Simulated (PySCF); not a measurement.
# CH₇BGaN: NMR shifts at several levels of theory, part 2 of 2

PySCF 2.14.0. Atoms count from 0.

**9. Nuclear shieldings: wB97X-D/pcSseg-2**

The job: settings as JSON, then the geometry in Å.

```
{"job": {"kind": "nmr", "xc": "wB97X-D", "basis": "pcSseg-2", "pop": false}, "charge": 0, "multiplicity": 1}
B     -0.431316     0.661490     1.325096
N     -0.040504     0.062304     0.116387
C     -1.029093    -0.278086    -0.899182
Ga     1.767801    -0.302269    -0.156350
H     -1.602517     0.907406     1.532486
H      0.411939     0.929179     2.153739
H     -0.550972    -0.674738    -1.808161
H     -1.733192    -1.043515    -0.534605
H     -1.621192     0.603545    -1.191848
H      2.766596     0.104951     0.967228
H      2.098242    -0.995094    -1.523942
```

Level: GIAO wB97X-D/pcSseg-2 NMR shielding, non-relativistic, gas phase.

What it wrote:

```text
coarse grid: 40200 points
cycle   1  E = -2046.8223591558  dE = -4.261e-01  |g| = 1.072e+00  |ddm| = 2.094e+00
cycle   2  E = -2046.7820221980  dE =  4.034e-02  |g| = 1.305e+00  |ddm| = 6.687e-01
cycle   3  E = -2046.9055477699  dE = -1.235e-01  |g| = 8.388e-02  |ddm| = 3.594e-01
cycle   4  E = -2046.9063167898  dE = -7.690e-04  |g| = 1.384e-02  |ddm| = 4.765e-02
cycle   5  E = -2046.9063608935  dE = -4.410e-05  |g| = 8.394e-03  |ddm| = 1.612e-02
cycle   6  E = -2046.9063747988  dE = -1.391e-05  |g| = 2.898e-03  |ddm| = 6.417e-03
cycle   7  E = -2046.9063767531  dE = -1.954e-06  |g| = 3.746e-04  |ddm| = 2.189e-03
final grid: 84304 points
cycle   8  E = -2046.9062110888  dE = -2.847e-06  |g| = 6.652e-04  |ddm| = 3.969e-03
cycle   9  E = -2046.9062111394  dE = -5.065e-08  |g| = 4.942e-04  |ddm| = 6.244e-04
cycle  10  E = -2046.9062111625  dE = -2.311e-08  |g| = 1.881e-04  |ddm| = 2.060e-04
cycle  11  E = -2046.9062111661  dE = -3.582e-09  |g| = 4.645e-05  |ddm| = 9.623e-05
cycle  12  E = -2046.9062111667  dE = -5.784e-10  |g| = 1.193e-05  |ddm| = 4.044e-05
converged SCF energy = -2046.9062111667

GIAO shielding tensors (ppm)
atom      isotropic    diamagn.    paramagn.     s11        s22        s33       span
  0 B       51.729     194.687    -142.957     18.742     30.589    105.857     87.115
  1 N       73.153     319.622    -246.469   -103.617     65.111    257.964    361.581
  2 C      141.405     238.851     -97.445    115.637    125.673    182.905     67.268
  3 Ga    1245.552    2640.045   -1394.493   1127.296   1257.748   1351.611    224.315
  4 H       25.818      29.700      -3.882     23.793     25.855     27.807      4.014
  5 H       26.086      30.312      -4.225     23.743     25.127     29.389      5.646
  6 H       28.148      29.548      -1.400     23.630     28.264     32.549      8.918
  7 H       28.077      28.805      -0.727     24.469     26.094     33.670      9.201
  8 H       28.065      28.853      -0.787     24.480     26.256     33.460      8.980
  9 H       25.745      28.474      -2.730     20.604     20.657     35.973     15.369
 10 H       25.605      28.521      -2.916     20.708     20.907     35.199     14.490
```

It took 73 s on 1 thread of Arm Neoverse N1, shared host; peak memory 1.2 GiB.

In short: δ C2 43.0, B0 48.2, N1 186.9, Ga3 466, H9 5.68, H4 5.40 ppm (means over like atoms).

**10. NMR shieldings: LC-wPBE/pcSseg-2**

The job, as its differences from that of step 9:

```diff
@@ -1,2 +1,2 @@
-{"job": {"kind": "nmr", "xc": "wB97X-D", "basis": "pcSseg-2", "pop": false}, "charge": 0, "multiplicity": 1}
+{"job": {"kind": "nmr", "xc": "LC-wPBE", "basis": "pcSseg-2", "pop": false}, "charge": 0, "multiplicity": 1}
 B     -0.431316     0.661490     1.325096
```

Method: GIAO LC-wPBE/pcSseg-2 NMR shielding, non-relativistic, gas phase.

What it wrote:

```text
coarse grid: 40200 points
cycle   1  E = -2046.4610792458  dE = -3.924e-01  |g| = 1.183e+00  |ddm| = 2.099e+00
cycle   2  E = -2046.4306969094  dE =  3.038e-02  |g| = 1.410e+00  |ddm| = 6.642e-01
cycle   3  E = -2046.5547669519  dE = -1.241e-01  |g| = 9.124e-02  |ddm| = 3.485e-01
cycle   4  E = -2046.5556510190  dE = -8.841e-04  |g| = 1.813e-02  |ddm| = 5.838e-02
cycle   5  E = -2046.5557289965  dE = -7.798e-05  |g| = 1.146e-02  |ddm| = 2.006e-02
cycle   6  E = -2046.5557574174  dE = -2.842e-05  |g| = 2.232e-03  |ddm| = 9.040e-03
cycle   7  E = -2046.5557585345  dE = -1.117e-06  |g| = 4.944e-04  |ddm| = 1.815e-03
final grid: 84304 points
cycle   8  E = -2046.5557254527  dE = -1.261e-07  |g| = 6.430e-04  |ddm| = 1.280e-03
cycle   9  E = -2046.5557248342  dE =  6.186e-07  |g| = 7.317e-04  |ddm| = 6.100e-04
cycle  10  E = -2046.5557255481  dE = -7.139e-07  |g| = 8.559e-05  |ddm| = 2.888e-04
cycle  11  E = -2046.5557255379  dE =  1.015e-08  |g| = 2.526e-05  |ddm| = 4.758e-05
cycle  12  E = -2046.5557255382  dE = -2.256e-10  |g| = 1.523e-05  |ddm| = 3.658e-05
converged SCF energy = -2046.5557255382

GIAO shielding tensors (ppm)
atom      isotropic    diamagn.    paramagn.     s11        s22        s33       span
  0 B       47.470     193.461    -145.991     10.292     23.606    108.511     98.219
  1 N       91.486     316.720    -225.235    -78.053     83.697    268.814    346.867
  2 C      146.700     236.350     -89.650    121.106    131.772    187.222     66.116
  3 Ga    1246.364    2639.659   -1393.295   1126.526   1252.653   1359.914    233.388
  4 H       25.679      29.622      -3.942     23.489     25.703     27.847      4.358
  5 H       25.917      30.168      -4.252     23.410     24.976     29.364      5.954
  6 H       28.221      29.353      -1.132     23.481     28.367     32.814      9.333
  7 H       28.116      28.721      -0.605     24.392     26.080     33.877      9.485
  8 H       28.098      28.772      -0.674     24.379     26.231     33.685      9.306
  9 H       25.842      28.436      -2.594     20.672     20.738     36.118     15.446
 10 H       25.741      28.454      -2.714     20.788     21.061     35.374     14.586
```

Wall time 87 s (1 thread of Arm Neoverse N1, shared host); peak memory 1.2 GiB.

Key values: δ C2 41.6, B0 51.5, N1 172.6, Ga3 465, H9 5.53, H4 5.52 ppm (means over like atoms).

**11. Shielding tensors: PBE0/6-31G**

The job, as its differences from that of step 10:

```diff
@@ -1,2 +1,2 @@
-{"job": {"kind": "nmr", "xc": "LC-wPBE", "basis": "pcSseg-2", "pop": false}, "charge": 0, "multiplicity": 1}
+{"job": {"kind": "nmr", "xc": "PBE0", "basis": "6-31G", "pop": true}, "charge": 0, "multiplicity": 1}
 B     -0.431316     0.661490     1.325096
```

Method: GIAO PBE0/6-31G NMR shielding, non-relativistic, gas phase.

What it wrote:

```text
coarse grid: 40200 points
cycle   1  E = -2045.9761386085  dE = -4.059e-01  |g| = 3.206e-01  |ddm| = 2.917e+00
cycle   2  E = -2045.9380481552  dE =  3.809e-02  |g| = 5.207e-01  |ddm| = 8.133e-01
cycle   3  E = -2046.0050041552  dE = -6.696e-02  |g| = 6.201e-02  |ddm| = 5.111e-01
cycle   4  E = -2046.0059367619  dE = -9.326e-04  |g| = 2.034e-02  |ddm| = 7.619e-02
cycle   5  E = -2046.0060381120  dE = -1.014e-04  |g| = 3.864e-03  |ddm| = 1.987e-02
cycle   6  E = -2046.0060403014  dE = -2.189e-06  |g| = 8.577e-04  |ddm| = 3.560e-03
final grid: 84304 points
cycle   7  E = -2046.0060571571  dE = -3.904e-08  |g| = 8.785e-04  |ddm| = 1.769e-03
cycle   8  E = -2046.0060571117  dE =  4.545e-08  |g| = 1.018e-03  |ddm| = 1.622e-03
cycle   9  E = -2046.0060572981  dE = -1.864e-07  |g| = 2.023e-04  |ddm| = 8.892e-04
cycle  10  E = -2046.0060573075  dE = -9.327e-09  |g| = 1.574e-05  |ddm| = 1.572e-04
cycle  11  E = -2046.0060573075  dE = -7.094e-11  |g| = 2.300e-06  |ddm| = 2.006e-05
converged SCF energy = -2046.0060573075

GIAO shielding tensors (ppm)
atom      isotropic    diamagn.    paramagn.     s11        s22        s33       span
  0 B       71.081     196.056    -124.975     42.930     50.093    120.221     77.291
  1 N       89.017     318.988    -229.971    -79.874     84.355    262.568    342.441
  2 C      158.311     243.203     -84.893    135.252    142.804    196.875     61.623
  3 Ga    1647.640    2633.403    -985.763   1577.266   1597.983   1767.670    190.404
  4 H       26.263      30.232      -3.969     24.261     26.550     27.977      3.716
  5 H       26.388      30.680      -4.292     24.178     25.512     29.475      5.297
  6 H       29.249      29.669      -0.420     24.197     29.290     34.259     10.062
  7 H       29.078      28.936       0.142     24.964     27.181     35.089     10.126
  8 H       29.096      29.001       0.095     24.995     27.376     34.917      9.921
  9 H       26.159      29.157      -2.998     20.685     21.444     36.348     15.662
 10 H       25.941      29.057      -3.116     20.565     21.744     35.515     14.950
```

It took 11 s on 1 thread of Arm Neoverse N1, shared host; peak memory 0.56 GiB.

In short: δ C2 41.2, B0 42.1, N1 171.7, Ga3 395, H9 6.56, H4 6.29 ppm (means over like atoms).

**12. Comparing the runs: NMR shifts**

Shifts (ppm), means over like atoms, with basis size and wall time:

```
               run    C2    H9    H4    H6    B0     N1  Ga3  functions  time
     PBE0/pcSseg-2  43.3  5.71  5.50  3.30  49.1  194.7  451        269  60 s
 mPW1PW91/pcSseg-2  43.3  5.69  5.46  3.28  48.9  193.2  447        269  59 s
     WP04/pcSseg-2  43.3  4.95  4.72  3.06  47.5  175.8  365        269  58 s
    B97-2/pcSseg-2  43.1  5.62  5.36  3.28  46.9  187.8  435        269  59 s
BHandHLYP/pcSseg-2  41.8  5.41  5.24  3.22  49.8  183.2  417        269  56 s
CAM-B3LYP/pcSseg-2  42.7  5.69  5.42  3.31  50.7  195.3  474        269  74 s
  wB97X-D/pcSseg-2  43.0  5.68  5.40  3.26  48.2  186.9  466        269  73 s
  LC-wPBE/pcSseg-2  41.6  5.53  5.52  3.17  51.5  172.6  465        269  87 s
        PBE0/6-31G  41.2  6.56  6.29  3.47  42.1  171.7  395         68  11 s
```

**13. Outcome**

What follows sums up all 2 parts.

| quantity | value |
| --- | --- |
| rotational constants (main isotopes) | 9.09, 3.12, 2.36 GHz |
| ¹³C shifts against TMS (PBE0/pcSseg-2) | 43.3 ppm |
| ¹H shifts against TMS (PBE0/pcSseg-2, means over atoms taken as alike) | 5.71, 5.50, 3.30 ppm |
| ¹¹B shifts against BF3·OEt2 (PBE0/pcSseg-2) | 49.1 ppm |
| ¹⁵N shifts against NH3 (PBE0/pcSseg-2) | 194.7 ppm |
| ⁷¹Ga shifts against GaH4- (PBE0/pcSseg-2) | 451 ppm |
| range of the shift of Ga3 | 365 to 474 ppm |

Single values in the summary come from the first run of each kind that ended normally (PBE0/pcSseg-2), which need not be the best level. The optimisation took 6 steps and gained 0.146 eV; among the close pairs (by a distance rule), N1–Ga3 changed most, from 1.921 to 1.865 Å. No frequency check was run at this level, so the end point may be a saddle. At PBE0/pcSseg-2: The largest span, 368 ppm, is at N1, where the paramagnetic term is -252 ppm. In ppm, Ga3 moves most: its shift spreads over 109 ppm, from 365 (WP04/pcSseg-2) to 474 (CAM-B3LYP/pcSseg-2). Part of that comes from the computed reference. Spin-orbit coupling is left out, which matters for shieldings and couplings at and beside the heavy atoms.
